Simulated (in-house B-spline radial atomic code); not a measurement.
# Ds⁵⁴⁺: ionisation energy by several methods

Aim: the ionisation energy of Ds⁵⁴⁺ by several methods, each as the difference of two self-consistent energies (Ds⁵⁴⁺ and the next ion, [Kr] 4d10 4f9).

Method: scalar-relativistic (X2C), several functionals, spin-polarised; spherical all-electron atom at the radial basis limit. Code: in-house B-spline radial atomic code version 1.

## Step 1: The system

* element: darmstadtium (Z = 110)
* charge: +54
* electrons: 56
* configuration: [Kr] 4d10 4f10
* nucleus: Fermi, rms radius 6.052 fm

The outer shells:

[Kr] 4d10 4f10
```
[Kr] core
4d [↑↓][↑↓][↑↓][↑↓][↑↓]
4f [↑↓][↑↓][↑↓][↑ ][↑ ][↑ ][↑ ]
```

Where spins are not typed, each open shell is filled with up spins first.

The configuration is taken from the isoelectronic series, and need not be the lowest at this charge.

## Step 2: SCAN

Settings, as recorded:

```ini
Z = 110
electrons = 56.0
configuration = [Kr] 4d10 4f10
hamiltonian = x2c
method = scan,scan
spin_polarised = True
nucleus = fermi
rms_radius = 6.0522139476378785
mass_number = 282
atomic_mass = 282.166174
speed_of_light = 137.035999084
```

Results of the run (chosen fields of its result record, rounded):

```text
{
  "status": "converged",
  "scf [iteration, energy, orbital gradient]": [
    [1, -42843.8295395, 0.478],
    [2, -42843.8548491, 0.00207],
    [3, -42843.8548501, 0.00102],
    [4, -42843.8548503, 0.000506],
    [5, -42843.8548504, 1.57e-05],
    [6, -42843.8548504, 1.66e-06],
    [7, -42843.8548504, 2.42e-07]
  ],
  "energy [hartree]": {"total": -42843.8548504, "kinetic": 60603.0691665, "nuclear": -112655.982197, "coulomb": 9796.2408554, "xc": -587.182675248},
  "orbitals [hartree, bohr; first row names the columns]": [
    ["name", "occ", "eps", "<r>", "<r^2>", "<1/r>", "r_max"],
    ["1s up", 1.0, -6778.9287, 0.0091088, 0.00012585, 221.21, 0.0043841],
    ["1s down", 1.0, -6778.9297, 0.0091088, 0.00012585, 221.21, 0.0043841],
    ["2s up", 1.0, -1440.5684, 0.041344, 0.0021068, 55.167, 0.035251],
    ["2s down", 1.0, -1440.5507, 0.041343, 0.0021067, 55.168, 0.035251],
    ["2p up", 3.0, -1135.2565, 0.04132, 0.002122, 32.022, 0.031401],
    ["2p down", 3.0, -1135.2372, 0.041319, 0.0021219, 32.023, 0.031401],
    ["3s up", 1.0, -449.8052, 0.10977, 0.013977, 18.606, 0.10252],
    ["3s down", 1.0, -449.5665, 0.10972, 0.013963, 18.62, 0.1025],
    ["3p up", 3.0, -367.38872, 0.11765, 0.016205, 12.615, 0.10909],
    ["3p down", 3.0, -367.08435, 0.11758, 0.016185, 12.625, 0.10905],
    ["3d up", 5.0, -308.97401, 0.10988, 0.014091, 10.888, 0.091028],
    ["3d down", 5.0, -308.69674, 0.10979, 0.014067, 10.896, 0.090963],
    ["4s up", 1.0, -186.04496, 0.23118, 0.0605, 7.8803, 0.22513],
    ["4s down", 1.0, -185.53378, 0.23138, 0.060601, 7.8686, 0.22519],
    ["4p up", 3.0, -158.08035, 0.25269, 0.072612, 5.876, 0.24625],
    ["4p down", 3.0, -157.61875, 0.25299, 0.072776, 5.8657, 0.24642],
    ["4d up", 5.0, -135.53299, 0.25882, 0.076825, 5.1623, 0.24834],
    ["4d down", 5.0, -135.07242, 0.25922, 0.077054, 5.1521, 0.24856],
    ["4f up", 7.0, -116.70279, 0.24073, 0.065898, 4.8007, 0.20568],
    ["4f down", 3.0, -116.15018, 0.24118, 0.066171, 4.7943, 0.20585]
  ],
  "sum_r [bohr^k]": {"-1": 1117.293, "1": 9.350827, "2": 2.26955},
  "radius_at_0.001 [bohr]": 0.7969,
  "radius_enclosing [bohr]": {"0.5": 0.147, "0.9": 0.3174, "0.99": 0.4556},
  "slater [hartree]": {
    "F0(4d up,4d up)": 3.4666,
    "F2(4d up,4d up)": 1.7547,
    "F4(4d up,4d up)": 1.1926,
    "F0(4d up,4d down)": 3.4639,
    "F2(4d up,4d down)": 1.7537,
    "F4(4d up,4d down)": 1.1919,
    "F0(4d up,4f up)": 3.5661,
    "F2(4d up,4f up)": 1.7669,
    "F4(4d up,4f up)": 1.1453,
    "G1(4d up,4f up)": 1.7815,
    "G3(4d up,4f up)": 1.239,
    "G5(4d up,4f up)": 0.91312,
    "F0(4d up,4f down)": 3.5632,
    "F2(4d up,4f down)": 1.7656,
    "F4(4d up,4f down)": 1.1445,
    "F0(4d down,4d down)": 3.4612,
    "F2(4d down,4d down)": 1.7527,
    "F4(4d down,4d down)": 1.1912,
    "F0(4d down,4f up)": 3.5632,
    "F2(4d down,4f up)": 1.7656,
    "F4(4d down,4f up)": 1.1443,
    "F0(4d down,4f down)": 3.5603,
    "F2(4d down,4f down)": 1.7643,
    "F4(4d down,4f down)": 1.1435,
    "G1(4d down,4f down)": 1.7819,
    "G3(4d down,4f down)": 1.2381,
    "G5(4d down,4f down)": 0.91213,
    "F0(4f up,4f up)": 3.7557,
    "F2(4f up,4f up)": 2.0107,
    "F4(4f up,4f up)": 1.3178,
    "F6(4f up,4f up)": 0.96613,
    "F0(4f up,4f down)": 3.7523,
    "F2(4f up,4f down)": 2.008,
    "F4(4f up,4f down)": 1.3158,
    "F6(4f up,4f down)": 0.96458,
    "F0(4f down,4f down)": 3.7488,
    "F2(4f down,4f down)": 2.0053,
    "F4(4f down,4f down)": 1.3138,
    "F6(4f down,4f down)": 0.96304
  },
  "ionisation_energy [hartree]": 117.807694
}
```

Run time: 0.34 s. Hardware: 1 thread, shared host.

The run also solves the next ion with the same method; the record keeps the difference, ionisation_energy. radius_at_0.001 is where the density falls to 0.001 electrons per bohr³. Meta-GGA runs start from a PBE run whose iterations are not counted.

Radial density 4πr²n(r) and radial functions P(r) = rR(r):

| r (bohr) | 4πr²n | 4d down | 4f down |
| --- | --- | --- | --- |
| 0.000929 | 99.23 | 0.0002 | 0.0000 |
| 0.00133 | 127.5 | 0.0004 | 0.0000 |
| 0.00192 | 157.7 | 0.0011 | 0.0000 |
| 0.00275 | 183.2 | 0.0026 | 0.0000 |
| 0.00396 | 196.5 | 0.0064 | 0.0000 |
| 0.00568 | 189.9 | 0.0154 | 0.0002 |
| 0.00817 | 165.2 | 0.0372 | 0.0007 |
| 0.0117 | 144.5 | 0.0866 | 0.0023 |
| 0.0169 | 160.8 | 0.1963 | 0.0080 |
| 0.0242 | 210.7 | 0.4074 | 0.0263 |
| 0.0348 | 225.2 | 0.7640 | 0.0815 |
| 0.0500 | 182.0 | 1.2058 | 0.2296 |
| 0.0718 | 195.2 | 1.4232 | 0.5651 |
| 0.103 | 214.1 | 0.8699 | 1.1575 |
| 0.148 | 139.2 | -0.6451 | 1.8678 |
| 0.213 | 146.5 | -2.0684 | 2.1819 |
| 0.306 | 95.72 | -1.9578 | 1.6565 |
| 0.440 | 14.34 | -0.8002 | 0.6934 |
| 0.631 | 0.3314 | -0.1197 | 0.1247 |
| 0.907 | 0.0005952 | -0.0044 | 0.0064 |

Clear maxima of the radial density (full grid of the record): 0.0040, 0.029, 0.086, 0.21 bohr.

X-ray form factor of the spherical density:

| sinθ/λ (1/Å) | f (electrons) |
| --- | --- |
| 0 | 56.000 |
| 0.1 | 55.833 |
| 0.2 | 55.337 |
| 0.3 | 54.523 |
| 0.4 | 53.413 |
| 0.6 | 50.417 |
| 0.8 | 46.625 |
| 1 | 42.361 |
| 1.4 | 33.656 |
| 1.8 | 26.234 |
| 2.5 | 18.127 |
| 4 | 11.845 |
| 6 | 7.039 |

## Step 3: exchange-only LDA

The settings differ from step 2 so:

```diff
@@ -4,3 +4,3 @@
 hamiltonian = x2c
-method = scan,scan
+method = lda,
 spin_polarised = True
```

From the record:

```text
{
  "status": "converged",
  "scf [iteration, energy, orbital gradient]": [
    [1, -42617.2776874, 7.88],
    [2, -42792.3584017, 2.49],
    [3, -42808.2296457, 0.894],
    [4, -42810.238205, 0.311],
    [5, -42810.483248, 0.0968],
    [6, -42810.5112513, 0.00233],
    [7, -42810.511262, 9.97e-06],
    [8, -42810.511262, 8.25e-08]
  ],
  "energy [hartree]": {"total": -42810.511262, "kinetic": 60530.2968045, "nuclear": -112580.667509, "coulomb": 9793.35612068, "xc": -553.496678138},
  "orbitals [hartree, bohr; first row names the columns]": [
    ["name", "occ", "eps", "<r>"],
    ["1s up", 1.0, -6766.8649, 0.0091178],
    ["1s down", 1.0, -6766.8657, 0.0091178],
    ["2s up", 1.0, -1436.4792, 0.041392],
    ["2s down", 1.0, -1436.4633, 0.041391],
    ["2p up", 3.0, -1132.9908, 0.041331],
    ["2p down", 3.0, -1132.9735, 0.041329],
    ["3s up", 1.0, -447.91286, 0.10991],
    ["3s down", 1.0, -447.64026, 0.10986],
    ["3p up", 3.0, -366.1845, 0.11773],
    ["3p down", 3.0, -365.87742, 0.11767],
    ["3d up", 5.0, -308.22751, 0.10986],
    ["3d down", 5.0, -307.97265, 0.10978],
    ["4s up", 1.0, -185.01401, 0.23115],
    ["4s down", 1.0, -184.60928, 0.23127],
    ["4p up", 3.0, -157.27689, 0.25299],
    ["4p down", 3.0, -156.91099, 0.25318],
    ["4d up", 5.0, -135.05277, 0.25907],
    ["4d down", 5.0, -134.69591, 0.25934],
    ["4f up", 7.0, -116.46914, 0.24076],
    ["4f down", 3.0, -116.04472, 0.2411]
  ],
  "sum_r [bohr^k]": {"-1": 1116.423, "1": 9.354769, "2": 2.272288},
  "ionisation_energy [hartree]": 117.722097
}
```

Run time: 0.18 s. Hardware: 1 thread, shared host.

## Step 4: BP86

The settings differ from step 3 so:

```diff
@@ -4,3 +4,3 @@
 hamiltonian = x2c
-method = lda,
+method = b88,p86
 spin_polarised = True
```

From the record:

```text
{
  "status": "converged",
  "scf [iteration, energy, orbital gradient]": [
    [1, -42655.3393244, 7.83],
    [2, -42831.1921129, 2.44],
    [3, -42846.6765291, 0.882],
    [4, -42848.6534056, 0.31],
    [5, -42848.8983658, 0.0943],
    [6, -42848.9255467, 0.00224],
    [7, -42848.925557, 7.75e-06],
    [8, -42848.925557, 1.45e-07]
  ],
  "energy [hartree]": {"total": -42848.925557, "kinetic": 60630.5697961, "nuclear": -112683.699482, "coulomb": 9796.47311337, "xc": -592.268984369},
  "orbitals [hartree, bohr; first row names the columns]": [
    ["name", "occ", "eps", "<r>"],
    ["1s up", 1.0, -6774.0924, 0.0091069],
    ["1s down", 1.0, -6774.0931, 0.0091069],
    ["2s up", 1.0, -1438.0337, 0.041353],
    ["2s down", 1.0, -1438.0246, 0.041352],
    ["2p up", 3.0, -1133.4384, 0.041318],
    ["2p down", 3.0, -1133.4277, 0.041317],
    ["3s up", 1.0, -448.43945, 0.10981],
    ["3s down", 1.0, -448.18259, 0.10977],
    ["3p up", 3.0, -366.41005, 0.11768],
    ["3p down", 3.0, -366.11495, 0.11762],
    ["3d up", 5.0, -308.3705, 0.10984],
    ["3d down", 5.0, -308.13086, 0.10976],
    ["4s up", 1.0, -185.29438, 0.23103],
    ["4s down", 1.0, -184.9029, 0.23117],
    ["4p up", 3.0, -157.47724, 0.25285],
    ["4p down", 3.0, -157.1293, 0.25306],
    ["4d up", 5.0, -135.20411, 0.25896],
    ["4d down", 5.0, -134.86365, 0.25924],
    ["4f up", 7.0, -116.58876, 0.24073],
    ["4f down", 3.0, -116.17351, 0.24109]
  ],
  "sum_r [bohr^k]": {"-1": 1117.656, "1": 9.351542, "2": 2.270372},
  "ionisation_energy [hartree]": 117.851271
}
```

It took 0.2 s on 1 thread, shared host.

## Step 5: RPBE

The settings differ from step 4 so:

```diff
@@ -4,3 +4,3 @@
 hamiltonian = x2c
-method = b88,p86
+method = rpbe,pbe
 spin_polarised = True
```

From the record:

```text
{
  "status": "converged",
  "scf [iteration, energy, orbital gradient]": [
    [1, -42654.0505854, 7.82],
    [2, -42829.8870289, 2.43],
    [3, -42845.3118883, 0.881],
    [4, -42847.2817236, 0.31],
    [5, -42847.5256999, 0.0938],
    [6, -42847.5527968, 0.00217],
    [7, -42847.5528066, 6.71e-06],
    [8, -42847.5528066, 1.03e-07]
  ],
  "energy [hartree]": {"total": -42847.5528066, "kinetic": 60634.885269, "nuclear": -112687.591834, "coulomb": 9796.0487838, "xc": -590.895025097},
  "orbitals [hartree, bohr; first row names the columns]": [
    ["name", "occ", "eps", "<r>"],
    ["1s up", 1.0, -6773.7445, 0.0091062],
    ["1s down", 1.0, -6773.7452, 0.0091062],
    ["2s up", 1.0, -1438.015, 0.041352],
    ["2s down", 1.0, -1438.0063, 0.041351],
    ["2p up", 3.0, -1133.2876, 0.041323],
    ["2p down", 3.0, -1133.2774, 0.041321],
    ["3s up", 1.0, -448.42948, 0.10981],
    ["3s down", 1.0, -448.17099, 0.10976],
    ["3p up", 3.0, -366.36511, 0.11769],
    ["3p down", 3.0, -366.06563, 0.11763],
    ["3d up", 5.0, -308.34515, 0.10984],
    ["3d down", 5.0, -308.10316, 0.10976],
    ["4s up", 1.0, -185.29485, 0.23103],
    ["4s down", 1.0, -184.89782, 0.23117],
    ["4p up", 3.0, -157.46641, 0.25286],
    ["4p down", 3.0, -157.11446, 0.25306],
    ["4d up", 5.0, -135.19834, 0.25896],
    ["4d down", 5.0, -134.8527, 0.25925],
    ["4f up", 7.0, -116.58426, 0.24074],
    ["4f down", 3.0, -116.15963, 0.24112]
  ],
  "sum_r [bohr^k]": {"-1": 1117.725, "1": 9.351991, "2": 2.270651},
  "ionisation_energy [hartree]": 117.836224
}
```

Run time: 0.2 s. Hardware: 1 thread, shared host.

## Step 6: Results

| method | rung | total energy (hartree) | ΔSCF (eV) | −ε highest (eV) |
| --- | --- | --- | --- | --- |
| exchange-only LDA | LDA | -42810.5113 | 3203.38 | 3157.74 (4f down) |
| BP86 | GGA | -42848.9256 | 3206.90 | 3161.24 (4f down) |
| RPBE | GGA | -42847.5528 | 3206.49 | 3160.86 (4f down) |
| SCAN | meta-GGA | -42843.8549 | 3205.71 | 3160.61 (4f down) |

**Reading.** For the ionisation energy the methods span 3.52 eV, from exchange-only LDA (3203.38 eV) to BP86 (3206.90 eV), which is 0.11 % of the mean. No tabulated value is at hand. Relativistic terms that a run leaves out are large in so heavy an atom.

Members of this set that are not shown: 3 used exact exchange with fractional occupations of an open shell, which is unsound here.

Cost against accuracy (CPU time on one thread of a shared host; * marks runs that also wrote radial tables):

| method | CPU time |
| --- | --- |
| exchange-only LDA | 0.18 s |
| BP86 | 0.2 s |
| RPBE | 0.2 s |
| SCAN* | 0.34 s |
